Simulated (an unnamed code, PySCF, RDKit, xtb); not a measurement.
**C5H9FS: which of the isomers drawn lies lowest?**

A sample of isomers of C5H9FS is drawn. Aim: find which of them has the lowest free energy at 298.15 K, then its properties. The sample is small against all isomers, and the most stable one of this formula need not be in it.

Plan: many cheap relaxations first (GFN2-xTB), then density-functional screening, relaxation at r2SCAN-D4/def2-SVP, vibrations (at GFN2-xTB) and a final energy. The numbers are computed, not measured.

**1. Drawing up candidates**

Isomers were taken from a list of plausible structures; this is a sample, not all of them. That gives 5 candidates.

| label | SMILES | spin |
| --- | --- | --- |
| c154 | F[C@@H]1CC[C@H](S)C1 | singlet |
| c292 | F[C@@H]1CC[C@@H](S)C1 | singlet |
| c471 | F[C@@H]1CCC[C@@H]1S | singlet |
| c789 | FC1(S)CCCC1 | singlet |
| c820 | F[C@@H]1CCC[C@H]1S | singlet |

Candidates are built by distance geometry, with a force field where one applies, in up to four conformers (letters a to d).

**2. Cheap relaxation of all starts**

All 18 starts are relaxed the same way. One of them, c789a (taken from a list of positional isomers, embedded by distance geometry and MMFF94), in full:

The input, start.xyz:

```xyz
16
c789a
C      0.538945     1.186073    -0.211184
C     -0.728057     1.029473     0.682780
C     -0.155680     0.826921     2.068355
C      1.290389     0.352033     1.914602
C      1.539446     0.237925     0.420696
F      1.011669     2.449611    -0.006636
S      0.214016     0.933182    -1.955680
H      1.366004     1.527973    -2.380788
H     -1.433558     1.840052     0.627380
H     -1.238680     0.120177     0.388038
H     -0.722467     0.174612     2.739983
H     -0.114377     1.803992     2.581290
H      1.472195    -0.594626     2.389407
H      1.984533     1.120918     2.375762
H      2.567896     0.467174     0.141780
H      1.351318    -0.806018     0.099929
```

On the command line:

```sh
$ xtb start.xyz --gfn 2 --opt
```

Output, cut to the lines that bear on the results:

```text
* xtb version 6.7.1
[...]
          :  # basis functions                  43          :
[...]
          :  # electrons                        42          :
[...]
          :  Hamiltonian                  GFN2-xTB          :
[...]
          :  net charge                          0          :
          :  unpaired electrons                  0          :
[...]
   *** convergence criteria satisfied after 10 iterations ***
[...]
   *** GEOMETRY OPTIMIZATION CONVERGED AFTER 10 ITERATIONS ***
[...]
   *** convergence criteria satisfied after 3 iterations ***
[...]
         ::                     SUMMARY                     ::
         :::::::::::::::::::::::::::::::::::::::::::::::::::::
         :: total energy             -23.285487013560 Eh    ::
         :: gradient norm              0.000790169959 Eh/a0 ::
         :: HOMO-LUMO gap              4.531766424126 eV    ::
         ::.................................................::
         :: SCC energy               -23.511159476730 Eh    ::
         :: -> isotropic ES            0.020088023988 Eh    ::
         :: -> anisotropic ES          0.001728573522 Eh    ::
         :: -> anisotropic XC          0.006248710019 Eh    ::
         :: -> dispersion             -0.011266912827 Eh    ::
         :: repulsion energy           0.225672463171 Eh    ::
         :: add. restraining           0.000000000000 Eh    ::
         :: total charge               0.000000000000 e     ::
         :::::::::::::::::::::::::::::::::::::::::::::::::::::
[...]
        21        2.0000           -0.3841090             -10.4521 (HOMO)
        22                         -0.2175697              -5.9204 (LUMO)
[...]
          | TOTAL ENERGY              -23.285487013560 Eh   |
          | GRADIENT NORM               0.000790169959 Eh/α |
          | HOMO-LUMO GAP               4.531766424126 eV   |
           -------------------------------------------------
[...]
```

**3. Distinct minima at GFN2-xTB**


| label | start | SMILES after | spin | energy (kcal/mol) |
| --- | --- | --- | --- | --- |
| c292a | drawn | F[C@@H]1CC[C@@H](S)C1 | singlet | 0.0 |
| c154a | drawn | F[C@@H]1CC[C@H](S)C1 | singlet | 0.2 |
| c820b | drawn | F[C@@H]1CCC[C@H]1S | singlet | 0.4 |
| c292c | drawn | F[C@@H]1CC[C@@H](S)C1 | singlet | 0.7 |
| c820d | drawn | F[C@@H]1CCC[C@H]1S | singlet | 0.9 |
| c789a | drawn | FC1(S)CCCC1 | singlet | 1.2 |
| c154b | drawn | F[C@@H]1CC[C@H](S)C1 | singlet | 1.3 |
| c471a | drawn | F[C@@H]1CCC[C@@H]1S | singlet | 1.5 |
| c154d | drawn | F[C@@H]1CC[C@H](S)C1 | singlet | 1.9 |
| c820c | drawn | F[C@@H]1CCC[C@H]1S | singlet | 1.9 |
| c154c | drawn | F[C@@H]1CC[C@H](S)C1 | singlet | 2.2 |
| c789c | drawn | FC1(S)CCCC1 | singlet | 2.6 |
| c471b | drawn | F[C@@H]1CCC[C@@H]1S | singlet | 3.0 |
| c789b | drawn | FC1(S)CCCC1 | singlet | 3.3 |
| c471d | drawn | F[C@@H]1CCC[C@@H]1S | singlet | 3.5 |
| c471c | drawn | F[C@@H]1CCC[C@@H]1S | singlet | 4.3 |

**4. Second filter: single points**

A choice of the minima (the low ones first, few conformers of a pattern, up to a cap) and the lowest that fell apart get a single point at r2SCAN-D4/def2-SVP on the tight-binding geometry, and one at HF/STO-3G for comparison. The lowest singlets are also tried as triplets at the same geometry (label ending in t). Within 40 kcal/mol but not screened, among others: c154d, c820c, c154c, c789b, c471d, c471c. The first, c292a:

The input, input.yaml:

```yaml
crystal:
  periodic: [false, false, false]
  atoms:
    - {symbol: C, position_ang: [0.057963, -0.419874, 1.980087]}
    - {symbol: C, position_ang: [-1.218326, -1.048966, 1.393529]}
    - {symbol: C, position_ang: [-1.634906, -0.153881, 0.220238]}
    - {symbol: C, position_ang: [-0.342779, 0.557707, -0.173518]}
    - {symbol: C, position_ang: [0.327095, 0.846611, 1.167001]}
    - {symbol: F, position_ang: [1.115148, -1.298570, 1.829136]}
    - {symbol: S, position_ang: [-0.592996, 2.032081, -1.211347]}
    - {symbol: H, position_ang: [-0.004097, -0.228928, 3.056205]}
    - {symbol: H, position_ang: [-2.005308, -1.129466, 2.140818]}
    - {symbol: H, position_ang: [-0.973076, -2.052843, 1.047291]}
    - {symbol: H, position_ang: [-2.370794, 0.583587, 0.548801]}
    - {symbol: H, position_ang: [-2.063730, -0.718534, -0.605138]}
    - {symbol: H, position_ang: [0.288683, -0.095514, -0.779140]}
    - {symbol: H, position_ang: [-1.364037, 2.686912, -0.343022]}
    - {symbol: H, position_ang: [1.393883, 1.041533, 1.075433]}
    - {symbol: H, position_ang: [-0.149071, 1.701280, 1.650482]}
basis:
  gaussian:
    orbitals: def2-SVP
hamiltonian:
  xc: {name: r2SCAN}
  dispersion: d4
scf:
  lower_state_search: "off"
output: {orbitals: {seedname: orbitals}}
```

On the command line:

```sh
$ dft run input.yaml --threads 2 --pin off --max-ram 5220MiB --events-out events.jsonl --progress --plain --runs-dir runs
```

Output, cut to the lines that bear on the results:

```text
Warning: RAYON_NUM_THREADS=2 ignored (pool sized by the plan → 2); use --threads N
Functional definition: r2SCAN
  name "r2SCAN"
[...]
1665 factors; their error is unknown
[...]
mean field -18869.63901364 eV, -693.4464434506 hartree, gradient 3.3e-6 eV, S^2 0.000000; 0 other end points of the search recorded, 0 dependent functions left out
reference -18869.63902376 eV, -693.4464438226 hartree; 32, 32 occupied and 115, 115 virtual orbitals, 1665 factors
Total energy: -18869.74344151 eV, -693.4502811040 hartree
Checks for a lower state left out: stability, starts, cluster_reference, orbital_swaps, neighbouring_geometries, increment
```

Wall time 6.6 s (2 threads of Arm Neoverse N1, shared host); peak memory 0.2 GiB.

Relative energies in kcal/mol, each column from its lowest structure that stays in one piece:

| label | SMILES | spin | GFN2-xTB | HF/STO-3G | r2SCAN-D4/def2-SVP |
| --- | --- | --- | --- | --- | --- |
| c789a | FC1(S)CCCC1 | singlet | 1.2 | 0.0 | 0.0 |
| c471a | F[C@@H]1CCC[C@@H]1S | singlet | 1.5 | 2.2 | 0.2 |
| c471b | F[C@@H]1CCC[C@@H]1S | singlet | 3.0 | 4.3 | 1.1 |
| c154a | F[C@@H]1CC[C@H](S)C1 | singlet | 0.2 | 4.3 | 1.5 |
| c292c | F[C@@H]1CC[C@@H](S)C1 | singlet | 0.7 | 3.0 | 1.6 |
| c292a | F[C@@H]1CC[C@@H](S)C1 | singlet | 0.0 | 2.3 | 1.6 |
| c154b | F[C@@H]1CC[C@H](S)C1 | singlet | 1.3 | 3.2 | 2.3 |
| c820d | F[C@@H]1CCC[C@H]1S | singlet | 0.9 | 4.2 | 2.6 |
| c820b | F[C@@H]1CCC[C@H]1S | singlet | 0.4 | 4.3 | 2.9 |
| c789c | FC1(S)CCCC1 | singlet | 2.6 | 3.3 | 3.0 |
| c789at | FC1(S)CCCC1 | triplet | – | – | 125.6 |
| c471at | F[C@@H]1CCC[C@@H]1S | triplet | – | – | 129.8 |

**5. Third filter: density-functional geometries**

5 candidates are relaxed at r2SCAN-D4/def2-SVP (chosen among the lowest in one piece, one conformer a pattern). The first, c789a:

The input, input.yaml:

```yaml
crystal:
  periodic: [false, false, false]
  atoms:
    - {symbol: C, position_ang: [0.528599, 1.234239, -0.170591]}
    - {symbol: C, position_ang: [-0.705634, 1.045303, 0.699627]}
    - {symbol: C, position_ang: [-0.146555, 0.829833, 2.110820]}
    - {symbol: C, position_ang: [1.305322, 0.336650, 1.933754]}
    - {symbol: C, position_ang: [1.567852, 0.290677, 0.422651]}
    - {symbol: F, position_ang: [0.978083, 2.534258, -0.081284]}
    - {symbol: S, position_ang: [0.155233, 0.897847, -1.936181]}
    - {symbol: H, position_ang: [1.355275, 1.264184, -2.381030]}
    - {symbol: H, position_ang: [-1.365597, 1.908360, 0.631937]}
    - {symbol: H, position_ang: [-1.243522, 0.165829, 0.345161]}
    - {symbol: H, position_ang: [-0.751174, 0.112304, 2.662480]}
    - {symbol: H, position_ang: [-0.157132, 1.769993, 2.660828]}
    - {symbol: H, position_ang: [1.453605, -0.644588, 2.381187]}
    - {symbol: H, position_ang: [1.996535, 1.030080, 2.410885]}
    - {symbol: H, position_ang: [2.578440, 0.602796, 0.162439]}
    - {symbol: H, position_ang: [1.394261, -0.708292, 0.023029]}
basis:
  gaussian:
    orbitals: def2-SVP
relax:
  f_tol: 0.006
scf:
  lower_state_search: "off"
hamiltonian:
  xc: {name: r2SCAN}
  dispersion: d4
```

On the command line:

```sh
$ dft run input.yaml --threads 2 --pin off --max-ram 5220MiB --events-out events.jsonl --progress --plain --runs-dir runs
```

Output, cut to the lines that bear on the results:

```text
Warning: RAYON_NUM_THREADS=2 ignored (pool sized by the plan → 2); use --threads N
[...]
[... 2 set-up lines as earlier in the session ...]
[...]
1665 factors; their error is unknown
[...]
mean field -18869.70760524 eV, -693.4489641455 hartree, gradient 3.8e-6 eV, S^2 0.000000; 0 other end points of the search recorded, 0 dependent functions left out
[...]
reference -18869.70761575 eV, -693.4489645316 hartree; 32, 32 occupied and 115, 115 virtual orbitals, 1665 factors
[...]
Atom 12 at     1.513231    -0.597446     2.421595 Å, force    -0.000108     0.000549     0.000356 eV/Å
Atom 13 at     2.021567     1.095527     2.348116 Å, force    -0.000110     0.000673     0.000482 eV/Å
Atom 14 at     2.559235     0.506300     0.071677 Å, force     0.001301    -0.001750    -0.000232 eV/Å
Atom 15 at     1.298252    -0.754083     0.023506 Å, force    -0.001253     0.001756     0.000198 eV/Å
Dipole moment:     0.104282    -0.301621     0.208417 e Å
Checks for a lower state left out: stability, starts, cluster_reference, orbital_swaps, neighbouring_geometries, increment
```

Run time: 57 s. Hardware: 2 threads of Arm Neoverse N1, shared host; peak memory 0.2 GiB.

Energy change by step (eV): 0.0000, -0.0644, -0.0814, -0.0868, -0.0883, -0.0893, -0.0894.

After the run. Bond lengths: C1–C2 1.524 Å, C2–C3 1.541 Å, C3–C4 1.557 Å, C1–C5 1.524 Å, C4–C5 1.541 Å, C1–F6 1.398 Å, C1–S7 1.820 Å, S7–H8 1.352 Å, C2–H9 1.100 Å, C2–H10 1.102 Å, C3–H11 1.100 Å, C3–H12 1.100 Å, C4–H13 1.101 Å, C4–H14 1.100 Å, C5–H15 1.101 Å, C5–H16 1.101 Å. Some angles: C1–C2–C3 103.0°, C2–C1–C5 103.7°, C2–C1–F6 107.5°, C2–C1–S7 111.9°, C5–C1–F6 106.9°, C5–C1–S7 116.4°, F6–C1–S7 109.8°, C2–C3–C4 105.9°, C3–C4–C5 105.7°, C1–C5–C4 103.2°.

**6. The relaxed candidates**

| label | spin | r2SCAN-D4/def2-SVP (kcal/mol) | r2SCAN-D4/def2-SVP, relaxed (kcal/mol) | time |
| --- | --- | --- | --- | --- |
| c789a | singlet | 0.0 | 0.0 | 57 s |
| c471a | singlet | 0.2 | 0.9 | 72 s |
| c154a | singlet | 1.5 | 1.8 | 74 s |
| c292c | singlet | 1.6 | 2.0 | 95 s |
| c820d | singlet | 2.6 | 2.3 | 1.7 min |

c789a: Bond lengths: C1–C2 1.524 Å, C2–C3 1.541 Å, C3–C4 1.557 Å, C1–C5 1.524 Å, C4–C5 1.541 Å, C1–F6 1.398 Å, C1–S7 1.820 Å, S7–H8 1.352 Å, C2–H9 1.100 Å, C2–H10 1.102 Å, C3–H11 1.100 Å, C3–H12 1.100 Å, C4–H13 1.101 Å, C4–H14 1.100 Å, C5–H15 1.101 Å, C5–H16 1.101 Å. Some angles: C1–C2–C3 103.0°, C2–C1–C5 103.7°, C2–C1–F6 107.5°, C2–C1–S7 111.9°, C5–C1–F6 106.9°, C5–C1–S7 116.4°, F6–C1–S7 109.8°, C2–C3–C4 105.9°, C3–C4–C5 105.7°, C1–C5–C4 103.2°.

c471a: Bond lengths: C1–C2 1.529 Å, C2–C3 1.555 Å, C3–C4 1.538 Å, C1–C5 1.529 Å, C4–C5 1.533 Å, C1–F6 1.399 Å, C5–S7 1.820 Å, C1–H8 1.102 Å, C2–H9 1.101 Å, C2–H10 1.101 Å, C3–H11 1.102 Å, C3–H12 1.100 Å, C4–H13 1.100 Å, C4–H14 1.103 Å, C5–H15 1.105 Å, S7–H16 1.352 Å. Some angles: C1–C2–C3 106.0°, C2–C1–C5 104.3°, C2–C1–F6 108.7°, C5–C1–F6 107.9°, C2–C3–C4 105.3°, C3–C4–C5 103.0°, C1–C5–C4 102.4°, C1–C5–S7 114.9°, C4–C5–S7 117.1°, C1–C2–H9 108.6°.

c154a: Bond lengths: C1–C2 1.519 Å, C2–C3 1.539 Å, C3–C4 1.559 Å, C1–C5 1.518 Å, C4–C5 1.548 Å, C1–F6 1.404 Å, C4–S7 1.837 Å, C1–H8 1.103 Å, C2–H9 1.104 Å, C2–H10 1.101 Å, C3–H11 1.101 Å, C3–H12 1.100 Å, C4–H13 1.101 Å, S7–H14 1.353 Å, C5–H15 1.104 Å, C5–H16 1.100 Å. Some angles: C1–C2–C3 103.4°, C2–C1–C5 103.5°, C2–C1–F6 108.2°, C5–C1–F6 108.4°, C2–C3–C4 105.7°, C3–C4–C5 105.3°, C3–C4–S7 113.5°, C5–C4–S7 113.4°, C1–C5–C4 104.2°, C1–C2–H9 108.5°.

c292c: Bond lengths: C1–C2 1.536 Å, C2–C3 1.548 Å, C3–C4 1.538 Å, C1–C5 1.521 Å, C4–C5 1.531 Å, C1–F6 1.399 Å, C4–S7 1.827 Å, C1–H8 1.103 Å, C2–H9 1.101 Å, C2–H10 1.101 Å, C3–H11 1.104 Å, C3–H12 1.100 Å, C4–H13 1.102 Å, S7–H14 1.352 Å, C5–H15 1.101 Å, C5–H16 1.104 Å. Some angles: C1–C2–C3 106.0°, C2–C1–C5 104.9°, C2–C1–F6 108.8°, C5–C1–F6 107.9°, C2–C3–C4 104.7°, C3–C4–C5 102.9°, C3–C4–S7 110.5°, C5–C4–S7 116.0°, C1–C5–C4 102.0°, C1–C2–H9 108.3°.

**7. Vibrations and thermal terms**

The lowest few in one piece go on as finalists. In this search the thermal terms come from GFN2-xTB at its own nearest minimum. The first, c789a:

The input, start.xyz:

```xyz
16
c789a
C      0.519688     1.236666    -0.169300
C     -0.721997     1.000730     0.682438
C     -0.145144     0.849347     2.103517
C      1.322009     0.362820     1.918848
C      1.537776     0.253892     0.396829
F      0.990365     2.520981     0.119377
S      0.160360     1.096500    -1.948177
H      1.447839     1.219237    -2.342063
H     -1.438737     1.828933     0.576003
H     -1.214042     0.073967     0.345060
H     -0.746578     0.154956     2.709352
H     -0.160234     1.821146     2.618933
H      1.513231    -0.597446     2.421595
H      2.021567     1.095527     2.348116
H      2.559235     0.506300     0.071677
H      1.298252    -0.754083     0.023506
```

On the command line:

```sh
$ xtb start.xyz --gfn 2 --ohess tight
```

Output, cut to the lines that bear on the results:

```text
[...]
         ::                     SUMMARY                     ::
         :::::::::::::::::::::::::::::::::::::::::::::::::::::
         :: total energy             -23.285499093764 Eh    ::
         :: gradient norm              0.000344882325 Eh/a0 ::
         :: HOMO-LUMO gap              4.546237154298 eV    ::
         ::.................................................::
         :: SCC energy               -23.511174706582 Eh    ::
         :: -> isotropic ES            0.020184549425 Eh    ::
         :: -> anisotropic ES          0.001724695380 Eh    ::
         :: -> anisotropic XC          0.006248922881 Eh    ::
         :: -> dispersion             -0.011270696966 Eh    ::
         :: repulsion energy           0.225675612818 Eh    ::
         :: add. restraining           0.000000000000 Eh    ::
         :: total charge              -0.000000000000 e     ::
         :::::::::::::::::::::::::::::::::::::::::::::::::::::
[...]
          | TOTAL ENERGY              -23.285499093764 Eh   |
          | TOTAL ENTHALPY            -23.148980119886 Eh   |
          | TOTAL FREE ENERGY         -23.188175645003 Eh   |
          | GRADIENT NORM               0.000344922028 Eh/α |
[...]
```

**8. Thermal terms of the finalists**

As xtb prints them, at 298.15 K, with its own treatment of low modes:

| label | SMILES | spin | lowest mode (cm⁻¹) | zero-point (kcal/mol) | G − E (kcal/mol) |
| --- | --- | --- | --- | --- | --- |
| c789a | FC1(S)CCCC1 | singlet | 86i | 80.7 | 61.1 |
| c471a | F[C@@H]1CCC[C@@H]1S | singlet | 62 | 81.2 | 61.1 |
| c154a | F[C@@H]1CC[C@H](S)C1 | singlet | 31 | 81.2 | 61.2 |
| c292c | F[C@@H]1CC[C@@H](S)C1 | singlet | 44 | 80.9 | 60.6 |
| c820d | F[C@@H]1CCC[C@H]1S | singlet | 43 | 81.0 | 60.8 |

c789a keeps an imaginary mode, so the thermal terms were not taken at a true minimum.

**9. Energies at the top level**

Each finalist gets a single point at CCSD(T)/def2-SVP + MP2/def2-TZVPP - MP2/def2-SVP.

c789a, CCSD(T)/def2-SVP:

The input, input.yaml:

```yaml
crystal:
  periodic: [false, false, false]
  atoms:
    - {symbol: C, position_ang: [0.519688, 1.236666, -0.169300]}
    - {symbol: C, position_ang: [-0.721997, 1.000730, 0.682438]}
    - {symbol: C, position_ang: [-0.145144, 0.849347, 2.103517]}
    - {symbol: C, position_ang: [1.322009, 0.362820, 1.918848]}
    - {symbol: C, position_ang: [1.537776, 0.253892, 0.396829]}
    - {symbol: F, position_ang: [0.990365, 2.520981, 0.119377]}
    - {symbol: S, position_ang: [0.160360, 1.096500, -1.948177]}
    - {symbol: H, position_ang: [1.447839, 1.219237, -2.342063]}
    - {symbol: H, position_ang: [-1.438737, 1.828933, 0.576003]}
    - {symbol: H, position_ang: [-1.214042, 0.073967, 0.345060]}
    - {symbol: H, position_ang: [-0.746578, 0.154956, 2.709352]}
    - {symbol: H, position_ang: [-0.160234, 1.821146, 2.618933]}
    - {symbol: H, position_ang: [1.513231, -0.597446, 2.421595]}
    - {symbol: H, position_ang: [2.021567, 1.095527, 2.348116]}
    - {symbol: H, position_ang: [2.559235, 0.506300, 0.071677]}
    - {symbol: H, position_ang: [1.298252, -0.754083, 0.023506]}
basis:
  gaussian: {orbitals: def2-SVP}
correlation: {method: ccsd_t, frozen_orbitals: {F: 1, S: 5, C: 1, H: 0}}
```

On the command line:

```sh
$ dft run input.yaml --threads 2 --pin off --max-ram 5220MiB --events-out events.jsonl --progress --plain --runs-dir runs
```

Output, cut to the lines that bear on the results:

```text
Warning: RAYON_NUM_THREADS=2 ignored (pool sized by the plan → 2); use --threads N
Functional definition: HF
  name "HF"
[...]
1486 factors; integrals over basis functions are off by at most 1.5e-3 eV
[...]
mean field -18808.48913479 eV, -691.1992268518 hartree, gradient 1.4e-6 eV, S^2 0.000000; 0 other end points of the search recorded, 0 dependent functions left out
11 core orbitals not correlated: weight in the atoms' cores, before any rotation towards them, 1.000 or more for the frozen orbitals, at most 0.000 for the correlated occupied ones
reference -18808.48913479 eV, -691.1992268518 hartree; 21, 21 occupied and 115, 115 virtual orbitals, 1486 factors
second order -27.68189633 eV of doubles, -0.00000000 eV of singles
cycle   1  -28.76255124 eV  change    -1.1e0 eV  update   1.1e-1
[...]
cycle   8  -29.60485442 eV  change    4.9e-5 eV  update   4.9e-5
perturbative correction -0.90113845 eV, -0.0331162273 hartree
Total energy: -18838.99512766 eV, -692.3203014120 hartree
```

Wall time 1.9 min (2 threads of Arm Neoverse N1, shared host); peak memory 1.3 GiB.

**10. c789a at MP2/def2-TZVPP**

The input, input.yaml:

```yaml
crystal:
  periodic: [false, false, false]
  atoms:
    - symbol: C
      position_ang: [0.519688, 1.236666, -0.169300]
    - symbol: C
      position_ang: [-0.721997, 1.000730, 0.682438]
    - symbol: C
      position_ang: [-0.145144, 0.849347, 2.103517]
    - symbol: C
      position_ang: [1.322009, 0.362820, 1.918848]
    - symbol: C
      position_ang: [1.537776, 0.253892, 0.396829]
    - symbol: F
      position_ang: [0.990365, 2.520981, 0.119377]
    - symbol: S
      position_ang: [0.160360, 1.096500, -1.948177]
    - symbol: H
      position_ang: [1.447839, 1.219237, -2.342063]
    - symbol: H
      position_ang: [-1.438737, 1.828933, 0.576003]
    - symbol: H
      position_ang: [-1.214042, 0.073967, 0.345060]
    - symbol: H
      position_ang: [-0.746578, 0.154956, 2.709352]
    - symbol: H
      position_ang: [-0.160234, 1.821146, 2.618933]
    - symbol: H
      position_ang: [1.513231, -0.597446, 2.421595]
    - symbol: H
      position_ang: [2.021567, 1.095527, 2.348116]
    - symbol: H
      position_ang: [2.559235, 0.506300, 0.071677]
    - symbol: H
      position_ang: [1.298252, -0.754083, 0.023506]
basis:
  gaussian:
    orbitals: def2-TZVPP
correlation:
  method: mp2
  frozen_orbitals: {F: 1, S: 5, C: 1, H: 0}
```

On the command line:

```sh
$ dft run input.yaml --threads 2 --pin off --max-ram 5220MiB --events-out events.jsonl --progress --plain --runs-dir runs
```

Output, cut to the lines that bear on the results:

```text
Warning: RAYON_NUM_THREADS=2 ignored (pool sized by the plan → 2); use --threads N
[... 2 set-up lines as earlier in the session ...]
[...]
2101 factors; integrals over basis functions are off by at most 9.4e-4 eV
[...]
mean field -18821.40300755 eV, -691.6738029223 hartree, gradient 3.7e-6 eV, S^2 0.000000; 0 other end points of the search recorded, 0 dependent functions left out
11 core orbitals not correlated: weight in the atoms' cores, before any rotation towards them, 1.000 or more for the frozen orbitals, at most 0.000 for the correlated occupied ones
reference -18821.40300755 eV, -691.6738029223 hartree; 21, 21 occupied and 322, 322 virtual orbitals, 2101 factors
second order -34.76260343 eV of doubles, -0.00000000 eV of singles
Total energy: -18856.16561098 eV, -692.9513050353 hartree
```

It took 35 s on 2 threads of Arm Neoverse N1, shared host; peak memory 1.4 GiB.

(Continued in part 2 of 2.)
